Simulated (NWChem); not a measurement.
Molecule: C$_{2}$H$_{7}$AlO; SMILES [CH3][Al]([CH3])[OH]

```xyz
11

Al     0.0480    -0.0045     0.0005
C     -0.9966    -1.6505    -0.0004
H     -0.3509    -2.5415    -0.0367
H     -1.6840    -1.6945    -0.8622
H     -1.6263    -1.7274     0.9025
C     -0.7557     1.7818     0.0002
H     -1.3599     1.9356    -0.9110
H     -0.0228     2.6025     0.0521
H     -1.4486     1.9002     0.8511
O      1.7484    -0.2125    -0.0005
H      2.3942     0.4954     0.0029
```
Atoms are numbered in this order, from 1.

All runs: NWChem. Pople sets run with spherical d functions. STO-3G and 3-21G are far too small for this property and stand as cheap habits. All runs use the structure optimised with PBE0/def2-SVP. Vertical excitations in the gas phase; the lowest state need not have the same character in each row.

| level | basis functions | lowest excitation, singlet (eV) | oscillator strength of that lowest state | lowest state with f > 0.02, singlet (eV) | orbital gap (eV) |
|---|---|---|---|---|---|
| CAM-B3LYP/3-21G, TDA | 54 | 6.27 | 0.000 | 7.38 | 9.96 |
| CAM-B3LYP/6-31G*, TDA | 74 | 6.28 | 0.000 | 7.19 | 9.94 |
| CAM-B3LYP/6-31+G*, TDA | 90 | 6.25 | 0.000 | 6.41 | 9.15 |
| CAM-B3LYP/def2-SVP, TDA | 95 | 6.39 | 0.000 | 7.12 | 10.11 |
